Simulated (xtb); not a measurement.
# C2H10GeSSi (SMILES CC[S][GeH2][SiH3]) at GFN2-xTB

Wanted: a structure relaxation of C2H10GeSSi. 

The calculation is run with xtb 6.7.1.

4 further runs of the same task are left out: 4 set aside as unsound or not needed.

### Step 1. The molecule

C2H10GeSSi: 15 atoms, total charge 0, spin state singlet. As SMILES, `CC[S][GeH2][SiH3]`. All atoms were displaced at random from a relaxed shape. The run starts from this shape.

Bond lengths: C1–C2 1.549 Å, C2–S3 1.909 Å, S3–Ge4 2.240 Å, Ge4–Si5 2.389 Å, C1–H6 1.032 Å, C1–H7 1.082 Å, C1–H8 1.128 Å, C2–H9 1.116 Å, C2–H10 1.034 Å, Ge4–H11 1.483 Å, Ge4–H12 1.582 Å, Si5–H13 1.531 Å, Si5–H14 1.485 Å, Si5–H15 1.396 Å. Some angles: C1–C2–S3 112.8°, C2–S3–Ge4 97.8°, S3–Ge4–Si5 117.1°, C1–C2–H9 108.3°, C1–C2–H10 111.2°, S3–C2–H9 106.3°, S3–C2–H10 105.4°, C2–C1–H6 109.2°, C2–C1–H7 109.0°, C2–C1–H8 106.5°.

### Step 2. A structure relaxation at GFN2-xTB

detailed.inp reads:

```
$chrg 0
$spin 0
$end
```

struc.xyz reads:

```xyz
15

C      1.05346000     0.07708000     1.76633000
C      1.60099000     0.22740000     0.32485000
S      1.35988000    -1.34888000    -0.72472000
Ge    -0.86336000    -1.21987000    -0.96272000
Si    -1.79507000     0.95013000    -1.32143000
H      0.04858000    -0.15605000     1.72440000
H      1.38681000     0.91768000     2.35996000
H      1.55211000    -0.83496000     2.20533000
H      2.70189000     0.39785000     0.38470000
H      1.10538000     0.97644000    -0.18796000
H     -1.11687000    -2.22316000    -2.02568000
H     -1.59448000    -1.87319000     0.27818000
H     -1.77818000     1.68385000     0.02218000
H     -0.88298000     1.73575000    -2.19061000
H     -3.10363000     0.87103000    -1.80166000
```

Launch:

```
$ xtb struc.xyz -o extreme --gfn 2 -I detailed.inp | tee xtb.out
```

The program printed:

```text
* xtb version 6.7.1
   ID    Z sym.   atoms
    1    6 C      1, 2
    2   16 S      3
    3   32 Ge     4
    4   14 Si     5
    5    1 H      6-15

           -------------------------------------------------
          |                Calculation Setup                |
           -------------------------------------------------

          program call               : xtb struc.xyz -o extreme --gfn 2 -I detailed.inp
          coordinate file            : struc.xyz
          omp threads                :                     1

           -------------------------------------------------
          |                 G F N 2 - x T B                 |
           -------------------------------------------------

      * Hamiltonian:
        H0-scaling (s, p, d)           1.850000    2.230000    2.230000
        zeta-weighting                 0.500000
      * Dispersion:
        s8                             2.700000
        a1                             0.520000
        a2                             5.000000
        s9                             5.000000
      * Repulsion:
        kExp                           1.500000    1.000000
        rExp                           1.000000
      * Coulomb:
        alpha                          2.000000
        third order                    shell-resolved
        anisotropic                    true
        a3                             3.000000
        a5                             4.000000
        cn-shift                       1.200000
        cn-exp                         4.000000
        max-rad                        5.000000

          ...................................................
          :                      SETUP                      :
          :.................................................:
          :  # basis functions                  48          :
          :  # atomic orbitals                  45          :
          :  # shells                           23          :
          :  # electrons                        32          :
          :  max. iterations                   250          :
          :  Hamiltonian                  GFN2-xTB          :
          :  restarted?                      false          :
          :  GBSA solvation                  false          :
          :  PC potential                    false          :
          :  electronic temp.          300.0000000     K    :
          :  accuracy                    1.0000000          :
          :  -> integral cutoff          0.2500000E+02      :
          :  -> integral neglect         0.1000000E-07      :
          :  -> SCF convergence          0.1000000E-05 Eh   :
          :  -> wf. convergence          0.1000000E-03 e    :
          :  Broyden damping             0.4000000          :
          :  net charge                          0          :
          :  unpaired electrons                  0          :
          ...................................................

 iter      E             dE          RMSdq      gap      omega  full diag
   1    -16.2025952 -0.162026E+02  0.752E+00    4.45       0.0  T
   2    -16.2242571 -0.216619E-01  0.756E+00    3.17       1.0  T
   3    -16.4467311 -0.222474E+00  0.230E+00    3.60       1.0  T
[... 9 lines of this table left out ...]
  13    -16.4538397 -0.604995E-09  0.425E-04    3.63      60.8  T

   *** convergence criteria satisfied after 13 iterations ***

         #    Occupation            Energy/Eh            Energy/eV
      -------------------------------------------------------------
         1        2.0000           -0.7337396             -19.9661
       ...           ...                  ...                  ...
        10        2.0000           -0.4545738             -12.3696
        11        2.0000           -0.4464140             -12.1475
        12        2.0000           -0.4423051             -12.0357
[... 8 lines of this table left out ...]
        21                         -0.1509799              -4.1084
       ...                                ...                  ...
        45                          1.4370292              39.1036
      -------------------------------------------------------------
                  HL-Gap            0.1334070 Eh            3.6302 eV
             Fermi-level           -0.2928463 Eh           -7.9688 eV

 SCC (total)                   0 d,  0 h,  0 min,  0.090 sec
 SCC setup                      ...        0 min,  0.000 sec (  0.194%)
 Dispersion                     ...        0 min,  0.000 sec (  0.170%)
 classical contributions        ...        0 min,  0.000 sec (  0.042%)
 integral evaluation            ...        0 min,  0.018 sec ( 19.893%)
 iterations                     ...        0 min,  0.049 sec ( 55.120%)
 molecular gradient             ...        0 min,  0.022 sec ( 24.272%)
 printout                       ...        0 min,  0.000 sec (  0.272%)

[... 3 lines left out ...]
         :: total energy             -16.295040003961 Eh    ::
[... 39 lines left out ...]
          :   energy convergence         0.5000000E-07 Eh   :
          :   grad. convergence          0.5000000E-04 Eh/α :
[... 26 lines left out ...]
 * total energy  :   -16.2950400 Eh     change       -0.2604708E-09 Eh
[... 16 lines left out ...]
 * total energy  :   -16.3077129 Eh     change       -0.1267294E-01 Eh
[... 16 lines left out ...]
 * total energy  :   -16.3091610 Eh     change       -0.1448018E-02 Eh
[... 16 lines left out ...]
 * total energy  :   -16.3100890 Eh     change       -0.9280111E-03 Eh
[... 16 lines left out ...]
 * total energy  :   -16.3101491 Eh     change       -0.6014543E-04 Eh
[... 16 lines left out ...]
 * total energy  :   -16.3101986 Eh     change       -0.4946223E-04 Eh
[... 16 lines left out ...]
 * total energy  :   -16.3101978 Eh     change        0.7495030E-06 Eh
[... 16 lines left out ...]
 * total energy  :   -16.3102115 Eh     change       -0.1367855E-04 Eh
[... 18 lines left out ...]
 * total energy  :   -16.3102131 Eh     change       -0.1571874E-05 Eh
[... 18 lines left out ...]
 * total energy  :   -16.3102150 Eh     change       -0.1930426E-05 Eh
[... 18 lines left out ...]
 * total energy  :   -16.3102160 Eh     change       -0.9760033E-06 Eh
[... 17 lines left out ...]
 * total energy  :   -16.3102171 Eh     change       -0.1152584E-05 Eh
[... 17 lines left out ...]
 * total energy  :   -16.3102189 Eh     change       -0.1720881E-05 Eh
[... 17 lines left out ...]
 * total energy  :   -16.3102193 Eh     change       -0.4340940E-06 Eh
[... 17 lines left out ...]
 * total energy  :   -16.3102196 Eh     change       -0.3152398E-06 Eh
[... 15 lines left out ...]
 * total energy  :   -16.3102197 Eh     change       -0.1351910E-06 Eh
[... 16 lines left out ...]
 * total energy  :   -16.3102199 Eh     change       -0.1536106E-06 Eh
[... 15 lines left out ...]
 * total energy  :   -16.3102200 Eh     change       -0.8624267E-07 Eh
[... 15 lines left out ...]
 * total energy  :   -16.3102200 Eh     change       -0.4422663E-07 Eh
[... 4 lines left out ...]
   *** GEOMETRY OPTIMIZATION CONVERGED AFTER 19 ITERATIONS ***
[... 2 lines left out ...]
 total energy gain   :        -0.0151800 Eh       -9.5256 kcal/mol
[... 15 lines left out ...]
 final structure:
[... 43 lines left out ...]
          |                Final Singlepoint                |
[... 18 lines left out ...]
          :  -> SCF convergence          0.1000000E-05 Eh   :
          :  -> wf. convergence          0.1000000E-03 e    :
[... 10 lines left out ...]
   *** convergence criteria satisfied after 3 iterations ***
[... 25 lines left out ...]
         :::::::::::::::::::::::::::::::::::::::::::::::::::::
         ::                     SUMMARY                     ::
         :::::::::::::::::::::::::::::::::::::::::::::::::::::
         :: total energy             -16.310220026519 Eh    ::
         :: gradient norm              0.000039272226 Eh/a0 ::
         :: HOMO-LUMO gap              3.721042235830 eV    ::
         ::.................................................::
         :: SCC energy               -16.463466997732 Eh    ::
         :: -> isotropic ES            0.015647711200 Eh    ::
         :: -> anisotropic ES          0.002448320056 Eh    ::
         :: -> anisotropic XC          0.010110395757 Eh    ::
         :: -> dispersion             -0.011727273196 Eh    ::
         :: repulsion energy           0.153246971213 Eh    ::
         :: add. restraining           0.000000000000 Eh    ::
         :: total charge              -0.000000000000 e     ::
         :::::::::::::::::::::::::::::::::::::::::::::::::::::

           -------------------------------------------------
          |                Property Printout                |
           -------------------------------------------------

    * Orbital Energies and Occupations

         #    Occupation            Energy/Eh            Energy/eV
      -------------------------------------------------------------
         1        2.0000           -0.7364380             -20.0395
       ...           ...                  ...                  ...
         4        2.0000           -0.6033013             -16.4167
         5        2.0000           -0.5781884             -15.7333
         6        2.0000           -0.5206066             -14.1664
[... 20 lines of this table left out ...]
        27                          0.0131269               0.3572
       ...                                ...                  ...
        45                          1.4378926              39.1270
      -------------------------------------------------------------
                  HL-Gap            0.1367458 Eh            3.7210 eV
             Fermi-level           -0.2900491 Eh           -7.8926 eV

     #   Z          covCN         q      C6AA      α(0)
     1   6 C        3.776    -0.099    22.419     6.746
     2   6 C        3.794     0.004    20.524     6.451
     3  16 S        1.882    -0.288   153.519    20.854
[... 11 lines of this table left out ...]
    15   1 H        0.919    -0.093     5.339     3.614

 Mol. C6AA /au·bohr⁶  :       3974.253268
 Mol. C8AA /au·bohr⁸  :     167170.879180
 Mol. α(0) /au        :        105.747583

Wiberg/Mayer (AO) data.
largest (>0.10) Wiberg bond orders for each atom

 ---------------------------------------------------------------------------
     #   Z sym  total        # sym  WBO       # sym  WBO       # sym  WBO
 ---------------------------------------------------------------------------
     1   6 C    3.996 --     2 C    1.030     8 H    0.985     7 H    0.979
                             6 H    0.974
     2   6 C    3.983 --     1 C    1.030     3 S    0.976     9 H    0.975
                            10 H    0.973
     3  16 S    2.158 --     4 Ge   0.984     2 C    0.976
     4  32 Ge   3.583 --     3 S    0.984    11 H    0.856    12 H    0.843
                             5 Si   0.712
     5  14 Si   3.576 --    15 H    0.890    14 H    0.884    13 H    0.884
                             4 Ge   0.712
     6   1 H    0.998 --     1 C    0.974
     7   1 H    0.998 --     1 C    0.979
     8   1 H    0.997 --     1 C    0.985
[... 6 lines of this table left out ...]
    15   1 H    0.991 --     5 Si   0.890
 ---------------------------------------------------------------------------

Topologies differ in total number of bonds
Writing topology from bond orders to xtbtopo.mol

molecular dipole:
                 x           y           z       tot (Debye)
 q only:       -0.667       1.037       0.233
   full:       -0.701       1.145       0.321       3.509
molecular quadrupole (traceless):
                xx          xy          yy          xz          yz          zz
 q only:        1.276       1.557      -3.023       3.694      -2.261       1.747
  q+dip:        0.770       3.619      -4.275       4.218      -2.840       3.505
   full:        1.530       3.352      -4.145       4.780      -2.236       2.615

           -------------------------------------------------
          |                Geometry Summary                 |
           -------------------------------------------------

      molecular mass/u    :      166.8787156
   center of mass at/Å    :       -0.2405708      -0.5861535      -0.5969395
  moments of inertia/u·Å² :        0.2052192E+03   0.3813537E+03   0.4892702E+03
rotational constants/cm⁻¹ :        0.8214451E-01   0.4420471E-01   0.3445465E-01

 * 13 selected distances

     #   Z          #   Z                                           value/Å
     1   6 C        2   6 C                                       1.5147341
     3  16 S        4  32 Ge                                      2.2236594
     4  32 Ge       5  14 Si                                      2.3596534 (max)
     1   6 C        6   1 H                                       1.0909508
     1   6 C        7   1 H                                       1.0889261
     1   6 C        8   1 H                                       1.0876309 (min)
     2   6 C        9   1 H                                       1.0894169
     2   6 C       10   1 H                                       1.0916473
     4  32 Ge      11   1 H                                       1.5148290
     4  32 Ge      12   1 H                                       1.5291699
     5  14 Si      13   1 H                                       1.4651565
     5  14 Si      14   1 H                                       1.4631189
     5  14 Si      15   1 H                                       1.4588884

 * 6 distinct bonds (by element types)

   Z      Z             #   av. dist./Å        max./Å        min./Å
   1 H    6 C           5     1.0897144     1.0916473     1.0876309
   6 C    6 C           1     1.5147341     1.5147341     1.5147341
   1 H   14 Si          3     1.4623879     1.4651565     1.4588884
   1 H   32 Ge          2     1.5219994     1.5291699     1.5148290
  14 Si  32 Ge          1     2.3596534     2.3596534     2.3596534
  16 S   32 Ge          1     2.2236594     2.2236594     2.2236594

optimized geometry written to: xtbopt.xyz

           -------------------------------------------------
          | TOTAL ENERGY              -16.310220026519 Eh   |
          | GRADIENT NORM               0.000039272226 Eh/α |
          | HOMO-LUMO GAP               3.721042235830 eV   |
           -------------------------------------------------

------------------------------------------------------------------------
------------------------------------------------------------------------
 total:
 * wall-time:     0 d,  0 h,  0 min,  0.764 sec
 *  cpu-time:     0 d,  0 h,  0 min,  0.506 sec
 * ratio c/w:     0.662 speedup
 SCF:
 * wall-time:     0 d,  0 h,  0 min,  0.090 sec
 *  cpu-time:     0 d,  0 h,  0 min,  0.034 sec
 * ratio c/w:     0.375 speedup
 ANC optimizer:
 * wall-time:     0 d,  0 h,  0 min,  0.610 sec
 *  cpu-time:     0 d,  0 h,  0 min,  0.448 sec
 * ratio c/w:     0.734 speedup
```

Standard error:

```text
normal termination of xtb
```

It also wrote xtbopt.xyz:

```text
15
 energy: -16.310220026519 gnorm: 0.000039272226 xtb: 6.7.1
C            1.07638091251127        0.03645930214831        1.74211172232236
C            1.61005478256092        0.19155269504080        0.33301369877895
S            1.32404471133131       -1.29860087559613       -0.69578654601018
Ge          -0.88569782297208       -1.20602295825327       -0.92628049273525
Si          -1.73810783859140        0.96749866575945       -1.26857268187069
H           -0.00916951524015       -0.07159221605076        1.73325151275031
H            1.33479757375355        0.91110645811008        2.33706799768492
H            1.50586325793716       -0.84585595513692        2.21115913722751
H            2.69227215305643        0.31638631921152        0.34016427779935
H            1.15842695656952        1.04784301287765       -0.17145899480550
H           -1.13173871699264       -2.20294115615311       -2.03997905162869
H           -1.50437953181834       -1.93610873298107        0.26643395987240
H           -1.79113063338451        1.69170640293117        0.00398184441734
H           -0.88227298581281        1.71135321352555       -2.19320428858629
H           -3.08481330290812        0.86831582456668       -1.82075209521656
```

Run time: 0.84 s. Hardware: 1 thread of Intel Xeon at 2.50GHz (Skylake/Cascade Lake), shared host.

Step by step:

```tsv
step	energy from the first frame kept (eV)
0	0.0000
1	-0.3448
2	-0.3843
3	-0.4095
4	-0.4111
5	-0.4125
6	-0.4125
7	-0.4128
8	-0.4129
9	-0.4129
10	-0.4130
11	-0.4130
12	-0.4130
13	-0.4130
14	-0.4131
15	-0.4131
16	-0.4131
17	-0.4131
18	-0.4131
```

After the run. Bond lengths: C1–C2 1.515 Å, C2–S3 1.833 Å, S3–Ge4 2.224 Å, Ge4–Si5 2.360 Å, C1–H6 1.091 Å, C1–H7 1.089 Å, C1–H8 1.088 Å, C2–H9 1.089 Å, C2–H10 1.092 Å, Ge4–H11 1.515 Å, Ge4–H12 1.529 Å, Si5–H13 1.465 Å, Si5–H14 1.463 Å, Si5–H15 1.459 Å. Some angles: C1–C2–S3 112.6°, C2–S3–Ge4 100.3°, S3–Ge4–Si5 114.4°, C1–C2–H9 110.8°, C1–C2–H10 111.4°, S3–C2–H9 104.6°, S3–C2–H10 108.3°, C2–C1–H6 110.7°, C2–C1–H7 110.0°, C2–C1–H8 110.2°.

### Step 3. Results

At GFN2-xTB:

| quantity | value |
| --- | --- |
| total energy at the end | -16.31022 Eh |
| dipole moment | 3.51 D |
| HOMO energy | -9.75 eV |
| LUMO energy | -6.03 eV |
| HOMO–LUMO gap | 3.72 eV |
| dispersion energy | -30.79 kJ/mol |
| mean polarisability (D4 model) | 105.7 bohr³ |

At the final geometry: Bond lengths: C1–C2 1.515 Å, C2–S3 1.833 Å, S3–Ge4 2.224 Å, Ge4–Si5 2.360 Å, C1–H6 1.091 Å, C1–H7 1.089 Å, C1–H8 1.088 Å, C2–H9 1.089 Å, C2–H10 1.092 Å, Ge4–H11 1.515 Å, Ge4–H12 1.529 Å, Si5–H13 1.465 Å, Si5–H14 1.463 Å, Si5–H15 1.459 Å. Some angles: C1–C2–S3 112.6°, C2–S3–Ge4 100.3°, S3–Ge4–Si5 114.4°, C1–C2–H9 110.8°, C1–C2–H10 111.4°, S3–C2–H9 104.6°, S3–C2–H10 108.3°, C2–C1–H6 110.7°, C2–C1–H7 110.0°, C2–C1–H8 110.2°. The optimisation took 19 steps and changed the energy by -0.413 eV.
